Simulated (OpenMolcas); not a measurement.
# CH3BClFO (SMILES OC(F)BCl): a chain of runs

Aim: the energy (HF/ANO-RCC-MB), then the energy (CASSCF(2,2)/ANO-RCC-VDZP), then an energy scan (CASPT2(2,2)/ANO-RCC-VDZP), then the energy along one coordinate (SC-NEVPT2(2,2)/ANO-RCC-VDZP), then an energy scan (MC-PDFT[tPBE](2,2)/ANO-RCC-VDZP) of CH3BClFO. 

The results are computed with OpenMolcas 26.06.

## Step 1: The structure to begin with

CH3BClFO has 8 atoms, charge 0, and is taken as a singlet. As SMILES, `OC(F)BCl`. The coordinates come from a PBE0-D4/def2-TZVP relaxation. This is one conformer, not always the lowest.

Bond lengths: O1–C2 1.377 Å, C2–F3 1.399 Å, C2–B4 1.589 Å, B4–Cl5 1.732 Å, O1–H6 0.962 Å, C2–H7 1.097 Å, B4–H8 1.189 Å. Angles: O1–C2–F3 110.4°, O1–C2–B4 107.3°, F3–C2–B4 107.0°, C2–B4–Cl5 119.9°, O1–C2–H7 112.0°, F3–C2–H7 105.2°, B4–C2–H7 114.8°, C2–O1–H6 109.9°, C2–B4–H8 120.8°, Cl5–B4–H8 119.3°.

## Step 2: The energy at HF/ANO-RCC-MB (DKH2) (run 1)

Input file struct.xyz:

```xyz
8

O     -0.045500     0.346900     1.395700
C      0.458900     0.058800     0.147300
F      1.315100    -1.045400     0.209200
B     -0.767200    -0.356700    -0.774700
Cl    -1.105700     0.541100    -2.217200
H      0.620500     0.802400     1.920200
H      1.073200     0.877500    -0.246600
H     -1.457200    -1.281600    -0.489900
```

Input file step1.inp:

```
>>> EXPORT MOLCAS_PRINT=2

&GATEWAY
  Coord
  struct.xyz
  Basis
  ANO-RCC-MB
  Group
  NoSym

&SEWARD

&SCF
  PrOrbitals
  0

&LOCALISATION
  Occupied
  Freeze
  Pipek-Mezey

&LOCALISATION
  FileOrb
  $Project.LocOrb
  Virtual
  Pipek-Mezey
```

Run with:

```bash
$ export MOLCAS_MEM=1860
$ pymolcas step1.inp > step1.log
```

Standard output:

```text
--- Start Module: gateway ---
[...]
--- Stop Module: gateway /rc=_RC_ALL_IS_WELL_ ---
[...]
      Basis functions           32
[...]
       Convergence after  10 Iterations
[...]
::    Total SCF energy                               -699.4688388910
[...]
      Total spin, S                                     0.0000000000
[...]
      Total electronic charge=   48.000000
      Total            charge=   -0.000000
[...]
      Dipole Moment (debye):
      Origin of the operator (angstrom)=   -0.1782    0.0186   -0.5917
                   X=  7.7295E-01               Y=  1.6771E+00               Z=  4.1671E-01           Total=  1.8931E+00
      Quadrupole Moment (debye*angstrom):
[...]
--- Start Module: localisation ---
[...]
--- Stop Module: localisation /rc=_RC_ALL_IS_WELL_ ---
--- Start Module: localisation ---
[...]
--- Stop Module: localisation /rc=_RC_ALL_IS_WELL_ ---
[...]
```

Wall time 3.3 s (1 thread of Arm Neoverse V2, shared host); peak memory 0.38 GiB.

## Step 3: The energy at CASSCF(2,2)/ANO-RCC-VDZP (DKH2, RICD fitting) (run 2)

struct.xyz is that of step 2.

Input file step2.inp:

```
* CH3BClFO CASSCF

&GATEWAY
 Coord = struct.xyz
 Basis = ANO-RCC-MB
 Group = NoSym

&SEWARD

&RASSCF
 FileOrb = $CurrDir/step1.LocOrb
 Alter = 2
 1 15 24
 1 25 30
 Spin = 1
 Nactel = 2 0 0
 Inactive = 23
 Ras2 = 2
 OrbListing = Nothing
>>> COPY $Project.RunFile RUNFIL1
>>> COPY $Project.RasOrb INPORB

&GATEWAY
 Coord = struct.xyz
 Basis = ANO-RCC-VDZP
 Group = NoSym
 RICD

&SEWARD
>>> COPY $Project.RunFile RUNFIL2

&EXPBAS

&RASSCF
 FileOrb = $Project.ExpOrb
 Spin = 1
 Nactel = 2 0 0
 Inactive = 23
 Ras2 = 2
 OrbListing = Nothing
 OrbAppear = Compact
```

Run with:

```bash
$ export MOLCAS_MEM=1860
$ pymolcas step2.inp > step2.log
```

Standard output:

```text
--- Start Module: gateway ---
[...]
--- Stop Module: gateway /rc=_RC_ALL_IS_WELL_ ---
[...]
      Basis functions           32
[...]
      Number of active orbitals                  2
[...]
      Spin quantum number                      0.0
[...]
      Active orbitals                            2
[...]
      Number of CSFs                             3
[...]
      Number of root(s) required                 1
[...]
      Convergence after 13 iterations
[...]
      printout of CI-coefficients larger than  0.05 for root  1
      energy=    -699.485970
      conf/sym  11     Coeff  Weight
             1  20   0.99508 0.99019
             3  02  -0.09903 0.00981
      Natural orbitals and occupation numbers for root  1
      sym 1:   1.980385   0.019615
      ************************************************************************************************************************
      *                                                    Final results                                                     *
[...]
::    RASSCF root number  1 Total energy:   -699.48597017
[...]
      Basis functions           89
[...]
--- Start Module: expbas ---
[...]
--- Stop Module: expbas /rc=_RC_ALL_IS_WELL_ ---
--- Start Module: rasscf ---
[...]
      Convergence after 16 iterations
[...]
      Natural orbitals and occupation numbers for root  1
      sym 1:   1.980967   0.019033
      ************************************************************************************************************************
      *                                                    Final results                                                     *
[...]
::    RASSCF root number  1 Total energy:   -699.82397524
[...]
      Total electronic charge=   48.000000
      Total            charge=   -0.000000
[...]
      Dipole Moment (debye):
      Origin of the operator (angstrom)=   -0.1782    0.0186   -0.5917
                   X=  3.5636E-01               Y=  1.8236E+00               Z=  4.1936E-01           Total=  1.9048E+00
      Quadrupole Moment (debye*angstrom):
[...]
--- Stop Module: rasscf /rc=_RC_ALL_IS_WELL_ ---
[...]
```

Run time: 9.9 s. Hardware: 1 thread of Arm Neoverse V2, shared host; peak memory 0.38 GiB.

## Step 4: An energy scan at CASPT2(2,2)/ANO-RCC-VDZP (DKH2, RICD fitting, ipea shift 0.25 Eh, pt2 variant SS) (run 3)

Input file step3.inp:

```
>>> COPY $CurrDir/step2.RasOrb $Project.RasOrb
>>> ForEach K in (1, 2, 3, 4, 5, 6, 7, 8, 9)

&GATEWAY
 Coord
 $CurrDir/point$K.xyz
 Basis
 ANO-RCC-VDZP
 Group
 NoSym
 RICD

&SEWARD

&RASSCF
 FileOrb
 $Project.RasOrb
 Spin
 1
 Nactel
 2 0 0
 Inactive
 23
 Ras2
 2
 OrbListing
 Nothing
 OrbAppear
 Compact

&CASPT2
 Imaginary
 0.2
 Frozen
 9
>>> EndDo
```

Run with:

```bash
$ export MOLCAS_MEM=1860
$ pymolcas step3.inp > step3.log
```

Standard output:

```text
[...]
      Basis functions           89
[...]
      Number of active orbitals                  2
[...]
      Spin quantum number                      0.0
[...]
      Active orbitals                            2
[...]
      Number of CSFs                             3
[...]
      Number of root(s) required                 1
[...]
      Convergence after 15 iterations
[...]
      printout of CI-coefficients larger than  0.05 for root  1
      energy=    -699.802861
      conf/sym  11     Coeff  Weight
             1  20   0.99729 0.99458
             3  02  -0.07362 0.00542
      Natural orbitals and occupation numbers for root  1
      sym 1:   1.989160   0.010840
      ************************************************************************************************************************
      *                                                    Final results                                                     *
[...]
::    RASSCF root number  1 Total energy:   -699.80286094
[...]
      E2 (Variational):          -0.7205769733
[...]
::    CASPT2 Root  1     Total energy:   -700.52343791
[...]
      Convergence after 14 iterations
[...]
      Natural orbitals and occupation numbers for root  1
      sym 1:   1.980962   0.019038
      ************************************************************************************************************************
      *                                                    Final results                                                     *
[...]
      Convergence after 17 iterations
[...]
      Natural orbitals and occupation numbers for root  1
      sym 1:   1.633943   0.366057
      ************************************************************************************************************************
      *                                                    Final results                                                     *
[...]
      Convergence after 19 iterations
[...]
      Natural orbitals and occupation numbers for root  1
      sym 1:   1.369229   0.630771
      ************************************************************************************************************************
      *                                                    Final results                                                     *
[...]
      Convergence after 20 iterations
[...]
      Natural orbitals and occupation numbers for root  1
      sym 1:   1.157047   0.842953
      ************************************************************************************************************************
      *                                                    Final results                                                     *
[...]
::    RASSCF root number  1 Total energy:   -699.68678550
[...]
::    CASPT2 Root  1     Total energy:   -700.37962267
[...]
      Convergence after 28 iterations
[...]
      Natural orbitals and occupation numbers for root  1
      sym 1:   1.030162   0.969838
      ************************************************************************************************************************
      *                                                    Final results                                                     *
[...]
::    RASSCF root number  1 Total energy:   -699.68540459
[...]
      Dipole Moment (debye):
      Origin of the operator (angstrom)=   -0.3569    0.1207   -0.1495
                   X=  3.3752E-01               Y=  1.9016E+00               Z=  1.0329E+00           Total=  2.1902E+00
      Quadrupole Moment (debye*angstrom):
[...]
      E2 (Variational):          -0.6907260951
      Total energy:            -700.3761306910
[...]
      Reference weight:           0.81553
[...]
::    CASPT2 Root  1     Total energy:   -700.37613069
[...]
```

It took 70 s on 1 thread of Arm Neoverse V2, shared host; peak memory 0.086 GiB.

The scan, from its lowest point:

```csv
C2–O1 (Å),energy (kJ/mol)
1.239,54.1
1.377,0.0
1.515,23.0
1.721,107.7
1.997,229.4
2.341,339.5
2.754,404.4
3.305,431.6
4.131,440.8
```

## Step 5: The energy along one coordinate at SC-NEVPT2(2,2)/ANO-RCC-VDZP (DKH2, RICD fitting, pt2 variant SC-NEVPT2) (run 4)

Input file step4.inp:

```
>>> COPY $CurrDir/step2.RasOrb $Project.RasOrb
>>> ForEach K in (1, 2, 3, 4, 5, 6, 7, 8, 9)

&GATEWAY
  COORD=$CurrDir/point$K.xyz
  BASIS=ANO-RCC-VDZP
  GROUP=NoSym
  RICD

&SEWARD

&RASSCF
  FILEORB=$Project.RasOrb
  SPIN=1
  NACTEL=2 0 0
  INACTIVE=23
  RAS2=2
  ORBLISTING=Nothing
  ORBAPPEAR=Compact

&CASPT2
  SC-NEVPT2
  FROZEN=9
>>> EndDo
```

Run with:

```bash
$ export MOLCAS_MEM=1860
$ pymolcas step4.inp > step4.log
```

Standard output:

```text
--- Start Module: gateway ---
[...]
--- Stop Module: gateway /rc=_RC_ALL_IS_WELL_ ---
[...]
      Basis functions           89
[...]
      Number of active orbitals                  2
[...]
      Spin quantum number                      0.0
[...]
      Active orbitals                            2
[...]
      Number of CSFs                             3
[...]
      Number of root(s) required                 1
[...]
      Convergence after 15 iterations
[...]
      printout of CI-coefficients larger than  0.05 for root  1
      energy=    -699.802861
      conf/sym  11     Coeff  Weight
             1  20   0.99729 0.99458
             3  02  -0.07362 0.00542
      Natural orbitals and occupation numbers for root  1
      sym 1:   1.989160   0.010840
      ************************************************************************************************************************
      *                                                    Final results                                                     *
[...]
::    RASSCF root number  1 Total energy:   -699.80286094
[...]
      E2 (Variational):          -0.7155024171
[...]
::    SC-NEVPT2 Root  1     Total energy:   -700.51827360
[...]
      Convergence after 14 iterations
[...]
      Natural orbitals and occupation numbers for root  1
      sym 1:   1.980962   0.019038
      ************************************************************************************************************************
      *                                                    Final results                                                     *
[...]
      Convergence after 17 iterations
[...]
      Natural orbitals and occupation numbers for root  1
      sym 1:   1.633943   0.366057
      ************************************************************************************************************************
      *                                                    Final results                                                     *
[...]
      Convergence after 19 iterations
[...]
      Natural orbitals and occupation numbers for root  1
      sym 1:   1.369229   0.630771
      ************************************************************************************************************************
      *                                                    Final results                                                     *
[...]
      Convergence after 20 iterations
[...]
      Natural orbitals and occupation numbers for root  1
      sym 1:   1.157047   0.842953
      ************************************************************************************************************************
      *                                                    Final results                                                     *
[...]
::    RASSCF root number  1 Total energy:   -699.68678550
[...]
::    SC-NEVPT2 Root  1     Total energy:   -700.37317844
[...]
--- Start Module: rasscf ---
[...]
      Convergence after 28 iterations
[...]
      Natural orbitals and occupation numbers for root  1
      sym 1:   1.030162   0.969838
      ************************************************************************************************************************
      *                                                    Final results                                                     *
[...]
::    RASSCF root number  1 Total energy:   -699.68540459
[...]
      Total electronic charge=   48.000000
      Total            charge=   -0.000000
[...]
--- Stop Module: rasscf /rc=_RC_ALL_IS_WELL_ ---
[...]
      E2 (Variational):          -0.6847323600
      Total energy:            -700.3701369559
[...]
      Reference weight:           0.81638
[...]
::    SC-NEVPT2 Root  1     Total energy:   -700.37013696
[...]
```

It took 66 s on 1 thread of Arm Neoverse V2, shared host; peak memory 0.086 GiB.

The scan, from its lowest point:

```csv
C2–O1 (Å),energy (kJ/mol)
1.239,59.1
1.377,0.0
1.515,18.5
1.721,100.6
1.997,227.3
2.341,346.4
2.754,413.8
3.305,440.0
4.131,448.0
```

## Step 6: The energy along one coordinate at MC-PDFT[tPBE](2,2)/ANO-RCC-VDZP (DKH2, RICD fitting) (run 5)

Input file step5.inp:

```
>>> COPY $CurrDir/step2.RasOrb $Project.RasOrb
>>> ForEach K in (1, 2, 3, 4, 5, 6, 7, 8, 9)

&GATEWAY
 Coord = $CurrDir/point$K.xyz
 Basis = ANO-RCC-VDZP
 Group = NoSym
 RICD

&SEWARD

&RASSCF
 FileOrb = $Project.RasOrb
 Spin = 1
 Nactel = 2 0 0
 Inactive = 23
 Ras2 = 2
 OrbListing = Nothing
 OrbAppear = Compact

&MCPDFT
 KSDFT = T:PBE
>>> EndDo
```

Run with:

```bash
$ export MOLCAS_MEM=1860
$ pymolcas step5.inp > step5.log
```

Standard output:

```text
--- Start Module: gateway ---
[...]
--- Stop Module: gateway /rc=_RC_ALL_IS_WELL_ ---
[...]
      Basis functions           89
[...]
      Number of active orbitals                  2
[...]
      Spin quantum number                      0.0
[...]
      Active orbitals                            2
[...]
      Number of CSFs                             3
[...]
      Number of root(s) required                 1
[...]
      Convergence after 15 iterations
[...]
      printout of CI-coefficients larger than  0.05 for root  1
      energy=    -699.802861
      conf/sym  11     Coeff  Weight
             1  20   0.99729 0.99458
             3  02  -0.07362 0.00542
      Natural orbitals and occupation numbers for root  1
      sym 1:   1.989160   0.010840
      ************************************************************************************************************************
      *                                                    Final results                                                     *
[...]
::    RASSCF root number  1 Total energy:   -699.80286094
[...]
::    MCPDFT root number  1 Total energy:   -701.23686269
[...]
      Convergence after 14 iterations
[...]
      Natural orbitals and occupation numbers for root  1
      sym 1:   1.980962   0.019038
      ************************************************************************************************************************
      *                                                    Final results                                                     *
[...]
      Convergence after 17 iterations
[...]
      Natural orbitals and occupation numbers for root  1
      sym 1:   1.633943   0.366057
      ************************************************************************************************************************
      *                                                    Final results                                                     *
[...]
      Convergence after 19 iterations
[...]
      Natural orbitals and occupation numbers for root  1
      sym 1:   1.369229   0.630771
      ************************************************************************************************************************
      *                                                    Final results                                                     *
[...]
      Convergence after 20 iterations
[...]
      Natural orbitals and occupation numbers for root  1
      sym 1:   1.157047   0.842953
      ************************************************************************************************************************
      *                                                    Final results                                                     *
[...]
::    RASSCF root number  1 Total energy:   -699.68678550
[...]
::    MCPDFT root number  1 Total energy:   -701.07948811
[...]
      Convergence after 28 iterations
[...]
      Natural orbitals and occupation numbers for root  1
      sym 1:   1.030162   0.969838
      ************************************************************************************************************************
      *                                                    Final results                                                     *
[...]
::    RASSCF root number  1 Total energy:   -699.68540459
[...]
      Total electronic charge=   48.000000
      Total            charge=   -0.000000
[...]
      Dipole Moment (debye):
      Origin of the operator (angstrom)=   -0.3569    0.1207   -0.1495
                   X=  3.3752E-01               Y=  1.9016E+00               Z=  1.0329E+00           Total=  2.1902E+00
      Quadrupole Moment (debye*angstrom):
[...]
::    MCPDFT root number  1 Total energy:   -701.07716957
[...]
```

It took 72 s on 1 thread of Arm Neoverse V2, shared host; peak memory 0.086 GiB.

The scan, from its lowest point:

```csv
C2–O1 (Å),energy (kJ/mol)
1.239,51.8
1.377,0.0
1.515,23.8
1.721,109.7
1.997,237.5
2.341,362.2
2.754,437.1
3.305,465.0
4.131,471.0
```

## Step 7: Results

```
                                                         quantity          value
                               run 1, HF/ANO-RCC-MB: total energy  -699.46884 Eh
                              run 1, HF/ANO-RCC-MB: dipole moment         1.89 D
                                run 1, HF/ANO-RCC-MB: HOMO energy      -13.25 eV
                                run 1, HF/ANO-RCC-MB: LUMO energy        0.86 eV
                              run 1, HF/ANO-RCC-MB: HOMO–LUMO gap       14.11 eV
                    run 2, CASSCF(2,2)/ANO-RCC-VDZP: total energy  -699.82398 Eh
  run 2, CASSCF(2,2)/ANO-RCC-VDZP: dipole moment (CASSCF density)         1.90 D
       run 3, CASPT2(2,2)/ANO-RCC-VDZP: lowest energy of the scan  -700.54402 Eh
    run 4, SC-NEVPT2(2,2)/ANO-RCC-VDZP: lowest energy of the scan  -700.54077 Eh
run 5, MC-PDFT[tPBE](2,2)/ANO-RCC-VDZP: lowest energy of the scan  -701.25658 Eh
```

**Reading.** Mulliken charges (run 1, HF/ANO-RCC-MB) run from -0.58 on O1 to +0.39 on H6; they depend strongly on the basis. Mulliken charges (run 2, CASSCF(2,2)/ANO-RCC-VDZP) run from -0.38 on F3 to +0.61 on C2.
